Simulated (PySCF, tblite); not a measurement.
# C₆H₁₅BN₂O: geometry, infrared bands and NMR shifts

What infrared bands and NMR shifts should C₆H₁₅BN₂O (`CNB(C)/N=C(/C)COC`) show?

Computed with tblite 0.8.0 and PySCF 2.14.0, with density-fitted response routines of our own, on a single molecule in the gas phase. Atoms count from 0, in the outputs and in this text.

**1. Starting geometry**

25 atoms, charge 0, multiplicity 1; geometry from: force field or distance geometry start.

Bonds of the start (Å): C0–N1 1.46, N1–B2 1.53, B2–C3 1.59, B2–N4 1.51, N4–C5 1.27, C5–C6 1.50, C5–C7 1.48, C7–O8 1.36, O8–C9 1.40, C0–H10 1.11, C0–H11 1.10, C0–H12 1.10, N1–H13 1.04, C3–H14 1.10, C3–H15 1.13, C3–H16 1.09, C6–H17 1.09, C6–H18 1.08, C6–H19 1.13, C7–H20 1.14, C7–H21 1.12, C9–H22 1.14, C9–H23 1.09, C9–H24 1.14.

**2. Relaxing the molecule with GFN2-xTB**

Job settings and geometry (Å):

```
{"job": {"kind": "relax", "xc": "GFN2-xTB", "basis": "xTB"}, "charge": 0, "multiplicity": 1}
C      2.779200     1.610900    -0.519500
N      1.925400     0.665300    -1.223100
B      0.985700    -0.072500    -0.268200
C      1.725700    -0.838300     0.909200
N     -0.123900    -0.862800    -0.918400
C     -1.258100    -1.046000    -0.388000
C     -2.240600    -1.864000    -1.181000
C     -1.655700    -0.544600     0.948400
O     -1.112600     0.629900     1.354500
C     -1.481100     1.735200     0.585200
H      3.192500     1.103000     0.374500
H      2.212800     2.526300    -0.276500
H      3.647200     1.861200    -1.139100
H      2.567000     0.009100    -1.716800
H      1.390800    -0.408000     1.864400
H      1.412200    -1.924300     0.946200
H      2.813500    -0.852200     0.794900
H     -2.671100    -1.185600    -1.921100
H     -1.785400    -2.755500    -1.596500
H     -3.032700    -2.190500    -0.445800
H     -2.786900    -0.418500     0.872100
H     -1.555100    -1.369200     1.705800
H     -0.969600     2.674400     0.969700
H     -1.408500     1.580400    -0.490000
H     -2.581500     1.960500     0.768500
```

The run is started by

```
OMP_NUM_THREADS=1 python probes_run.py task.json out
```

One launch serves the whole session: the jobs run in the order shown.

Standard output:

```text
step      E/eV     max force
  0    -859.52568    3.609
  1    -860.12976    2.410
  2    -860.35186    1.954
  3    -860.47665    1.477
  4    -860.54759    0.564
  5    -860.57873    0.518
  6    -860.60973    0.476
  7    -860.64534    0.606
  8    -860.67632    0.457
  9    -860.70376    0.467
 10    -860.73275    0.464
 11    -860.76736    0.556
 12    -860.80702    0.571
 13    -860.84814    0.558
 14    -860.88834    0.590
 15    -860.93277    0.581
 16    -860.87873    2.307
 17    -860.99824    0.621
 18    -861.03992    0.647
 19    -861.11811    1.369
 20    -861.17142    0.537
 21    -861.21167    0.475
 22    -861.24863    0.325
 23    -861.28093    0.336
 24    -861.30024    0.302
 25    -861.32017    0.333
 26    -861.33176    0.288
 27    -861.33851    0.525
 28    -861.34748    0.221
 29    -861.35979    0.295
 30    -861.37592    0.358
 31    -861.39494    0.284
 32    -861.41170    0.333
 33    -861.42669    0.263
 34    -861.43974    0.196
 35    -861.44828    0.172
 36    -861.45724    0.220
 37    -861.46502    0.276
 38    -861.47085    0.319
 39    -861.47580    0.283
 40    -861.48158    0.192
 41    -861.48816    0.242
 42    -861.49361    0.201
 43    -861.49643    0.141
 44    -861.49806    0.149
 45    -861.49941    0.083
 46    -861.50175    0.121
 47    -861.50314    0.108
 48    -861.50503    0.100
 49    -861.50702    0.102
 50    -861.50959    0.114
 51    -861.51209    0.125
 52    -861.51444    0.117
 53    -861.51671    0.103
 54    -861.51917    0.098
 55    -861.52161    0.095
 56    -861.52390    0.089
 57    -861.52626    0.111
 58    -861.52883    0.114
 59    -861.53135    0.094
 60    -861.53349    0.099
 61    -861.53527    0.107
 62    -861.53709    0.101
 63    -861.53913    0.086
 64    -861.54107    0.086
 65    -861.54252    0.088
 66    -861.54346    0.071
 67    -861.54403    0.050
 68    -861.54444    0.032
 69    -861.54476    0.039
 70    -861.54501    0.043
 71    -861.54531    0.033
 72    -861.54560    0.031
 73    -861.54591    0.031
 74    -861.54631    0.046
 75    -861.54689    0.061
 76    -861.54756    0.056
 77    -861.54810    0.039
 78    -861.54845    0.038
 79    -861.54870    0.037
 80    -861.54899    0.034
 81    -861.54932    0.041
 82    -861.54969    0.048
 83    -861.55012    0.046
 84    -861.55068    0.053
 85    -861.55134    0.055
 86    -861.55200    0.051
 87    -861.55255    0.052
 88    -861.55304    0.050
 89    -861.55351    0.040
 90    -861.55394    0.034
 91    -861.55427    0.030
 92    -861.55451    0.034
 93    -861.55472    0.031
 94    -861.55491    0.031
 95    -861.55505    0.025
 96    -861.55517    0.020
 97    -861.55525    0.020
 98    -861.55534    0.020
 99    -861.55543    0.026
100    -861.55552    0.024
101    -861.55560    0.019
102    -861.55567    0.014
103    -861.55572    0.016
104    -861.55578    0.017
105    -861.55584    0.014
106    -861.55589    0.015
107    -861.55593    0.022
108    -861.55598    0.020
109    -861.55603    0.020
110    -861.55614    0.021
111    -861.55621    0.021
112    -861.55628    0.020
113    -861.55634    0.018
114    -861.55640    0.017
115    -861.55649    0.020
116    -861.55657    0.022
117    -861.55663    0.014
118    -861.55667    0.014
119    -861.55670    0.011
120    -861.55674    0.014
121    -861.55677    0.016
122    -861.55682    0.012
123    -861.55686    0.013
124    -861.55692    0.018
125    -861.55699    0.025
126    -861.55708    0.029
127    -861.55721    0.027
128    -861.55736    0.029
129    -861.55751    0.025
130    -861.55762    0.027
131    -861.55771    0.026
132    -861.55778    0.022
133    -861.55786    0.014
134    -861.55790    0.014
135    -861.55795    0.012
136    -861.55799    0.011
137    -861.55803    0.014
138    -861.55806    0.013
139    -861.55809    0.011
140    -861.55812    0.011
141    -861.55816    0.015
142    -861.55822    0.016
143    -861.55827    0.013
144    -861.55831    0.011
145    -861.55834    0.009
```

Along the way: (not every step is listed)

```
step  energy from step 0 (eV)  largest force (eV/Å)
   0                   0.0000                3.6091
   1                  -0.6041                2.4103
   2                  -0.8262                1.9538
   3                  -0.9510                1.4773
   4                  -1.0219                0.5636
   5                  -1.0530                0.5185
   6                  -1.0841                0.4764
   7                  -1.1197                0.6060
   8                  -1.1506                0.4569
  21                  -1.6860                0.4751
  34                  -1.9141                0.1964
  47                  -1.9775                0.1085
  60                  -2.0078                0.0986
  73                  -2.0202                0.0307
  86                  -2.0263                0.0506
  99                  -2.0298                0.0262
 112                  -2.0306                0.0203
 125                  -2.0313                0.0255
 138                  -2.0324                0.0131
 140                  -2.0324                0.0108
 141                  -2.0325                0.0150
 142                  -2.0325                0.0164
 143                  -2.0326                0.0134
 144                  -2.0326                0.0113
 145                  -2.0327                0.0094
```

Distances of close pairs at the start and the end, largest changes first:

```csv
bond,before (Å),after (Å),change (Å)
N1–B2,1.529,1.403,-0.126
B2–N4,1.509,1.401,-0.108
C7–O8,1.356,1.405,+0.049
C9–H22,1.136,1.088,-0.049
C5–C7,1.482,1.529,+0.048
C3–H15,1.131,1.087,-0.044
C6–H19,1.129,1.088,-0.041
C7–H20,1.141,1.101,-0.039
```

The final coordinates are the input of the step that follows.

**3. Vibrational analysis with GFN2-xTB**

Job settings and geometry (Å):

```
{"job": {"kind": "ir", "xc": "GFN2-xTB", "basis": "xTB"}, "charge": 0, "multiplicity": 1}
C      2.866398     1.518736    -0.515169
N      1.622252     0.835878    -0.764661
B      1.126320    -0.313255    -0.130721
C      1.958984    -1.080002     0.997225
N     -0.056408    -0.901960    -0.598295
C     -1.259621    -1.094212    -0.351698
C     -2.093638    -2.048947    -1.161390
C     -2.008913    -0.411615     0.793453
O     -1.353712     0.717547     1.314126
C     -1.471751     1.858338     0.502688
H      3.382377     1.039417     0.312073
H      2.693088     2.568251    -0.252771
H      3.518557     1.490941    -1.395803
H      1.089178     1.265302    -1.505583
H      2.055334    -0.458725     1.885184
H      1.471135    -2.003407     1.297484
H      2.962276    -1.332551     0.660638
H     -2.860032    -1.504398    -1.710924
H     -1.464534    -2.585389    -1.865037
H     -2.591468    -2.758012    -0.502807
H     -3.030770    -0.155529     0.472092
H     -2.075678    -1.123921     1.623276
H     -0.891304     2.641069     0.986427
H     -1.078549     1.682830    -0.503413
H     -2.520455     2.177759     0.422740
```

Standard output:

```text
mode    cm-1     km/mol
  1      37.8      1.13
  2      45.3      2.40
  3      77.8      1.31
  4      92.0      0.93
  5      98.0      0.44
  6     111.4      0.28
  7     120.6      0.16
  8     140.8      5.13
  9     145.4      1.49
 10     185.0      0.53
 11     220.1      0.29
 12     266.7      9.06
 13     311.1      6.08
 14     368.0      3.65
 15     396.4      0.92
 16     404.8      3.18
 17     461.0      5.30
 18     476.7      6.22
 19     587.6     53.14
 20     594.6     70.63
 21     684.2     21.74
 22     822.0      6.60
 23     866.8     35.53
 24     878.2     16.64
 25     893.3      5.45
 26     969.8     75.49
 27     992.2     25.20
 28    1024.7     14.44
 29    1049.8     45.72
 30    1112.0     61.30
 31    1113.8     14.87
 32    1116.8     20.11
 33    1131.7      8.01
 34    1145.8     50.24
 35    1157.3     20.41
 36    1234.3     59.76
 37    1252.7      4.21
 38    1295.4    100.57
 39    1315.8     17.46
 40    1377.8     17.73
 41    1378.3      5.81
 42    1404.1      4.83
 43    1413.4     39.43
 44    1429.2      2.17
 45    1452.9    222.08
 46    1467.7     21.02
 47    1470.0     14.02
 48    1471.5      9.09
 49    1484.6      4.56
 50    1488.0      2.42
 51    1504.3     32.46
 52    1507.7      2.20
 53    1514.3      0.21
 54    1847.0    311.17
 55    2845.6     65.81
 56    2881.2     72.90
 57    2903.8     66.10
 58    2932.8     15.14
 59    2934.4     99.47
 60    2942.6     45.94
 61    3011.1     23.33
 62    3018.1     55.22
 63    3024.0     34.37
 64    3024.9     28.96
 65    3031.0     19.15
 66    3044.7     37.35
 67    3051.9     18.46
 68    3063.2     16.81
 69    3443.5     10.16
```

The strongest bands and the atoms that carry them (share of the mass-weighted mode):

```
cm⁻¹  km/mol                                 atoms
 595    70.6            C6 24 %, H13 15 %, O8 11 %
 970    75.5             C9 20 %, C7 18 %, O8 14 %
1295   100.6                     H13 42 %, B2 24 %
1453   222.1  N1 30 %, B2 21 %, H13 12 %, H12 11 %
1847   311.2                      N4 49 %, C5 48 %
2881    72.9                              H24 89 %
2904    66.1                    H12 59 %, H11 33 %
2934    99.5                    H11 61 %, H12 35 %
```

**4. Shielding tensors: PBE0/pcSseg-1**

The job, as its differences from that of step 3:

```diff
@@ -1,2 +1,2 @@
-{"job": {"kind": "ir", "xc": "GFN2-xTB", "basis": "xTB"}, "charge": 0, "multiplicity": 1}
+{"job": {"kind": "nmr", "xc": "PBE0", "basis": "pcSseg-1"}, "charge": 0, "multiplicity": 1}
 C      2.866398     1.518736    -0.515169
```

Level: GIAO PBE0/pcSseg-1 NMR shielding, non-relativistic, gas phase.

Standard output:

```text
coarse grid: 20112 points
cycle   1  E = -446.5036135550  dE =  1.191e+00  |g| = 7.823e-01  |ddm| = 4.249e+00
cycle   2  E = -446.3190428941  dE =  1.846e-01  |g| = 1.233e+00  |ddm| = 1.957e+00
cycle   3  E = -446.6359318288  dE = -3.169e-01  |g| = 1.825e-01  |ddm| = 1.358e+00
cycle   4  E = -446.6428083486  dE = -6.877e-03  |g| = 6.132e-02  |ddm| = 1.665e-01
cycle   5  E = -446.6434968346  dE = -6.885e-04  |g| = 2.353e-02  |ddm| = 5.936e-02
cycle   6  E = -446.6436058630  dE = -1.090e-04  |g| = 4.701e-03  |ddm| = 2.283e-02
cycle   7  E = -446.6436103069  dE = -4.444e-06  |g| = 6.546e-04  |ddm| = 4.491e-03
final grid: 192232 points
cycle   8  E = -446.7097636766  dE = -6.773e-05  |g| = 1.385e-02  |ddm| = 4.017e-02
cycle   9  E = -446.7097395725  dE =  2.410e-05  |g| = 1.815e-02  |ddm| = 2.316e-02
cycle  10  E = -446.7098038714  dE = -6.430e-05  |g| = 2.001e-03  |ddm| = 1.374e-02
cycle  11  E = -446.7098046874  dE = -8.160e-07  |g| = 1.790e-04  |ddm| = 1.935e-03
cycle  12  E = -446.7098046933  dE = -5.876e-09  |g| = 7.469e-05  |ddm| = 2.208e-04
cycle  13  E = -446.7098046943  dE = -1.069e-09  |g| = 3.279e-05  |ddm| = 8.000e-05
cycle  14  E = -446.7098046946  dE = -2.231e-10  |g| = 6.293e-06  |ddm| = 2.825e-05
converged SCF energy = -446.7098046946

GIAO shielding tensors (ppm)
atom      isotropic    diamagn.    paramagn.     s11        s22        s33       span
  0 C      153.825     241.656     -87.831    130.796    145.519    185.159     54.363
  1 N      193.706     326.846    -133.140    147.929    207.417    225.773     77.844
  2 B       72.942     199.920    -126.978     43.706     65.033    110.088     66.382
  3 C      187.234     254.407     -67.173    183.276    188.338    190.089      6.812
  4 N     -120.447     333.407    -453.854   -391.531   -150.836    181.027    572.558
  5 C       26.399     260.231    -233.832    -52.276     11.970    119.503    171.779
  6 C      158.979     250.656     -91.678    138.680    148.021    190.235     51.554
  7 C      109.594     248.812    -139.218     82.816     90.753    155.212     72.396
  8 O      316.145     399.312     -83.166    291.217    312.567    344.652     53.435
  9 C      126.894     248.789    -121.895     92.650    107.010    181.022     88.372
 10 H       28.764      29.412      -0.648     24.340     29.251     32.701      8.362
 11 H       28.822      28.600       0.222     23.433     27.377     35.657     12.225
 12 H       28.727      26.757       1.970     23.593     26.523     36.065     12.472
 13 H       29.886      37.550      -7.664     21.989     31.070     36.599     14.609
 14 H       31.275      33.350      -2.075     28.130     28.941     36.754      8.624
 15 H       31.806      33.593      -1.787     27.156     30.629     37.633     10.477
 16 H       31.279      31.128       0.151     26.742     29.485     37.610     10.868
 17 H       29.909      29.820       0.089     26.721     28.633     34.374      7.654
 18 H       29.820      29.976      -0.156     25.998     28.712     34.749      8.751
 19 H       29.981      29.053       0.927     26.694     28.716     34.532      7.838
 20 H       28.137      32.182      -4.045     23.942     28.081     32.389      8.447
 21 H       27.568      31.244      -3.675     24.069     26.465     32.172      8.103
 22 H       28.165      31.717      -3.552     24.472     25.992     34.031      9.559
 23 H       28.561      35.328      -6.767     24.381     29.020     32.283      7.902
 24 H       28.746      30.243      -1.498     24.816     26.475     34.946     10.130
```

It took 2.6 min on 1 thread of Intel Xeon at 2.50GHz, shared host; peak memory 1.1 GiB.

Shifts follow as δ = σ(reference) − σ, with reference shieldings (ppm) from runs at the same level and on the same kind of geometry: 1H TMS 31.72, 13C TMS 186.9, 15N NH3 267.7, 17O H2O 336.1, 11B BF3·OEt2 100.1. The references are single molecules in the gas phase, so shifts against H2O, NH3, PH3, H3PO4 or CFCl3 are not on the usual liquid scales and can be off by tens of ppm. Atoms listed in one row are averaged.

```
        atoms                              environment  σ (ppm)  δ (ppm)  δ scaled to CDCl3
           C5                               C=N carbon     26.4    160.5              154.8
           C7                      sp3 CH2 bonded to O    109.6     77.3               73.6
           C9                methyl carbon bonded to O    126.9     60.0               56.7
           C0                methyl carbon bonded to N    153.8     33.1               30.4
           C6                            methyl carbon    159.0     27.9               25.4
           C3                methyl carbon bonded to B    187.2     -0.3               -2.2
     H20, H21       hydrogen on an sp3 CH2 bonded to O    27.85     3.86               3.75
H22, H23, H24  hydrogen on a methyl carbon bonded to O    28.49     3.23               3.15
H10, H11, H12  hydrogen on a methyl carbon bonded to N    28.77     2.95               2.88
          H13    hydrogen on a nitrogen bonded to C, B    29.89     1.83                  –
H17, H18, H19              hydrogen on a methyl carbon    29.90     1.81               1.82
H14, H15, H16  hydrogen on a methyl carbon bonded to B    31.45     0.26               0.35
           N4                           imine nitrogen   -120.4    388.2                  –
           N1               nitrogen bonded to C, B, H    193.7     74.0                  –
           B2                   boron bonded to C, 2 N     72.9     27.1                  –
           O8                             ether oxygen    316.1     19.9                  –
```

The scaled column applies a straight-line fit of computed shieldings to shifts measured in CDCl3 (root-mean-square error 0.16 ppm for H, 1.9 ppm for C).

The run also stored atomic charges by several schemes (e):

| atoms | Mulliken | IAO | Hirshfeld | ESP fit |
| --- | --- | --- | --- | --- |
| C0 | -0.09 | -0.29 | -0.06 | -0.17 |
| N1 | -0.55 | -0.41 | -0.19 | -0.56 |
| B2 | 0.52 | 0.28 | 0.16 | 0.75 |
| C3 | -0.54 | -0.58 | -0.20 | -0.63 |
| N4 | -0.42 | -0.30 | -0.19 | -0.87 |
| C5 | -0.07 | 0.18 | 0.10 | 0.77 |
| C6 | -0.20 | -0.45 | -0.12 | -0.56 |
| C7 | 0.13 | -0.09 | 0.00 | -0.13 |
| O8 | -0.51 | -0.38 | -0.13 | -0.28 |
| C9 | -0.03 | -0.20 | -0.04 | -0.22 |

Mayer bond orders: C0–N1 0.99, N1–B2 1.19, B2–C3 0.98, B2–N4 1.12, N4–C5 1.94, C5–C6 1.01, C5–C7 0.95, C7–O8 0.96, O8–C9 0.93.

**5. Summary of results**

```
                                                              quantity                                    value
                             strongest single infrared mode (GFN2-xTB)                    1847 cm⁻¹, 311 km/mol
                                          zero-point energy (GFN2-xTB)                           132.3 kcal/mol
                                13C shifts against TMS (PBE0/pcSseg-1)  160.5, 77.3, 60.0, 33.1, 27.9, -0.3 ppm
1H shifts against TMS (PBE0/pcSseg-1, means over atoms taken as alike)   3.86, 3.23, 2.95, 1.83, 1.81, 0.26 ppm
                                15N shifts against NH3 (PBE0/pcSseg-1)                          388.2, 74.0 ppm
                           11B shifts against BF3·OEt2 (PBE0/pcSseg-1)                                 27.1 ppm
                                17O shifts against H2O (PBE0/pcSseg-1)                                 19.9 ppm
```

**Reading.** Over 145 steps the energy fell by 2.033 eV; of the close pairs, N1–B2 changed most, 1.529 to 1.403 Å. No mode is imaginary among the 69: a minimum at this level. The strongest single mode, at 1847 cm⁻¹, moves mainly N4 and C5. GFN2-xTB is a fitted tight-binding method: band positions and strengths are rough. Its intensities can rank the bands wrongly. H20, H21 (mean) (hydrogen on an sp3 CH2 bonded to O) lies farthest downfield among hydrogen, at 3.86 ppm; its carbon carries O, which withdraws density. At PBE0/pcSseg-1: Shielding is most anisotropic at N4 (span 573 ppm, paramagnetic term -454 ppm).
